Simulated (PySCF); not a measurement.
# C2H3I (vinyl iodide): levels of theory compared

We compute a comparison of 3 runs (HF/STO-3G, HF/3-21G, PBE0/def2-SVP) of C2H3I (vinyl iodide). Input form: a Python script.

The calculation is run with PySCF 2.14.0.

## Step 1: The structure to begin with

C2H3I: 6 atoms, total charge 0, spin state singlet. SMILES: `C=CI`. The shape is that of a PBE0-D4/def2-TZVP optimisation.

Bond lengths: C1–C2 1.320 Å, C2–I3 2.078 Å, C1–H4 1.083 Å, C1–H5 1.086 Å, C2–H6 1.082 Å. Angles: C1–C2–I3 123.7°, C1–C2–H6 123.5°, I3–C2–H6 112.8°, C2–C1–H4 122.8°, C2–C1–H5 119.6°, H4–C1–H5 117.7°.

## Step 2: Energy and gradient at HF/STO-3G (run 1)

run.py reads:

```python
import pyscf.grad
from pyscf import gto, scf

mol = gto.Mole()
mol.atom = '''
C     -1.177243     0.129805    -0.864436
C      0.704622     0.285991     0.764281
I      3.485694    -2.459932     1.150163
H     -1.414989    -1.457357    -2.134465
H     -2.561694     1.640604    -0.958734
H      0.963609     1.860870     2.043172
'''
mol.verbose = 3
mol.max_memory = 1860
mol.basis = 'sto-3g'
mol.unit = 'bohr'
mol.build()

myscf = scf.RHF(mol)
myscf.conv_tol = 1e-10
myscf.kernel()
if not myscf.converged:
    myscf = myscf.newton().run(myscf.mo_coeff, myscf.mo_occ)

etot = myscf.e_tot
print('E(%s) = %.9f' % ('HF', etot))
grad = myscf.Gradients().kernel()
myscf.analyze()
```

Started as:

```sh
$ OMP_NUM_THREADS=1 python run.py
```

The program printed:

```text
converged SCF energy = -6927.19415061293
[... 15 lines left out ...]
MO #5   energy= -168.452037887271  occ= 2
[... 6 lines left out ...]
MO #12  energy= -23.3694539177059  occ= 2
[... 6 lines left out ...]
MO #19  energy= -5.15448473666647  occ= 2
[... 6 lines left out ...]
MO #26  energy= -1.01011412796161  occ= 2
[... 6 lines left out ...]
MO #33  energy= -0.2807095552484   occ= 2
[... 6 lines left out ...]
MO #40  energy= 0.980984565049947  occ= 0
[... 7 lines left out ...]
Dipole moment(X, Y, Z, Debye): -1.08780,  1.00966, -0.19462
```

Wall time 4.2 s (1 thread of Intel Xeon at 2.50GHz (Skylake/Cascade Lake), shared host); peak memory 0.12 GiB.

## Step 3: Energy and forces at HF/3-21G (run 2)

run.py reads:

```python
from pyscf import gto, scf

mol = gto.M(
    atom='''
C     -1.177243     0.129805    -0.864436
C      0.704622     0.285991     0.764281
I      3.485694    -2.459932     1.150163
H     -1.414989    -1.457357    -2.134465
H     -2.561694     1.640604    -0.958734
H      0.963609     1.860870     2.043172
''',
    unit='bohr',
    basis='3-21g',
    max_memory=1860,
    verbose=3,
    charge=0,
)

mf = scf.RHF(mol)
mf.conv_tol = 1e-10
mf.kernel()
if not mf.converged:
    mf = mf.newton().run(mf.mo_coeff, mf.mo_occ)

e_tot = mf.e_tot
print('E(%s) = %.9f' % ('HF', e_tot))
grad = mf.nuc_grad_method().kernel()
mf.analyze()
```

Started as:

```sh
$ OMP_NUM_THREADS=1 python run.py
```

The program printed:

```text
converged SCF energy = -6964.32538119909
[... 15 lines left out ...]
MO #5   energy= -168.286469408543  occ= 2
[... 9 lines left out ...]
MO #15  energy= -11.2303863198301  occ= 2
[... 9 lines left out ...]
MO #25  energy= -2.40335639404205  occ= 2
[... 9 lines left out ...]
MO #35  energy= 0.130332905621757  occ= 0
[... 9 lines left out ...]
MO #45  energy= 0.885766296003681  occ= 0
[... 9 lines left out ...]
MO #55  energy= 1.94345494494936   occ= 0
[... 7 lines left out ...]
Dipole moment(X, Y, Z, Debye): -1.18557,  0.94364, -0.31851
```

Wall time 6.9 s (1 thread of Intel Xeon at 2.50GHz (Skylake/Cascade Lake), shared host); peak memory 0.13 GiB.

## Step 4: Energy and forces at PBE0/def2-SVP (core potential) (run 3)

job.py reads:

```python
from pyscf import gto, dft

mol = gto.Mole()
mol.atom = '''
C   -0.622970   0.068690  -0.457440
C    0.372870   0.151340   0.404440
I    1.844550  -1.301740   0.608640
H   -0.748780  -0.771200  -1.129510
H   -1.355590   0.868170  -0.507340
H    0.509920   0.984730   1.081200
'''
mol.max_memory = 1860
mol.charge = 0
mol.basis = 'def2-svp'
mol.ecp = {'I': 'def2-svp'}
mol.verbose = 4
mol.build()

mf = dft.RKS(mol, xc='pbe0')
mf.conv_tol = 1e-10
mf.grids.level = 5
mf.kernel()
if not mf.converged:
    mf = mf.newton().run(mf.mo_coeff, mf.mo_occ)

e_tot = mf.e_tot
print('E(%s) = %.9f' % ('PBE0', e_tot))
grad = mf.nuc_grad_method().kernel()
mf.analyze()
```

Started as:

```sh
$ OMP_NUM_THREADS=1 python job.py
```

The program printed:

```text
PySCF version 2.14.0

[... 106 lines left out ...]
MO #4   energy= -4.91734395504739  occ= 2
[... 12 lines left out ...]
MO #17  energy= -0.361400881208535 occ= 2
[... 12 lines left out ...]
MO #30  energy= 0.406359239015147  occ= 0
[... 12 lines left out ...]
MO #43  energy= 0.755774523246918  occ= 0
[... 12 lines left out ...]
MO #56  energy= 1.99494790396064   occ= 0
[... 12 lines left out ...]
MO #69  energy= 55.8647994229239   occ= 0
[... 78 lines left out ...]
Dipole moment(X, Y, Z, Debye): -0.91973,  0.74828, -0.23606
```

It took 45 s on 1 thread of Intel Xeon at 2.50GHz (Skylake/Cascade Lake), shared host; peak memory 0.68 GiB.

## Step 5: All runs side by side

```csv
run,level,core potential,integration grid,energy (Eh),dipole moment (D),HOMO energy (eV),LUMO energy (eV),wall time
1,HF/STO-3G,–,–,-6927.194151,1.50,-7.18,8.13,4.2 s
2,HF/3-21G,–,–,-6964.325381,1.55,-9.19,3.55,6.9 s
3,PBE0/def2-SVP (core potential),def2-svp,5,-375.539695,1.21,-7.01,-0.41,45 s
```

## Step 6: Summary of results

| quantity | value |
| --- | --- |
| run 3: total energy | -375.53969 Eh |
| run 3: dipole moment | 1.21 D |
| run 3: HOMO energy | -7.01 eV |
| run 3: LUMO energy | -0.41 eV |
| run 3: HOMO–LUMO gap | 6.60 eV |
| run 3: largest force on an atom | 0.387 eV/Å |

What this shows: The dipole moment (its size) runs from 1.21 D (PBE0/def2-SVP) to 1.55 D (HF/3-21G). The two ends differ in method and basis and core potential. The HOMO–LUMO gap runs from 6.60 eV (PBE0/def2-SVP) to 15.31 eV (HF/STO-3G). Some runs of one species differ in core potentials or relativity; totals across that change don't compare. In run 1 the basis is minimal, so the values are rough. In runs 1, 2 relativity is left out where basis or elements ask for it. All runs together took 56 s, the longest 45 s.
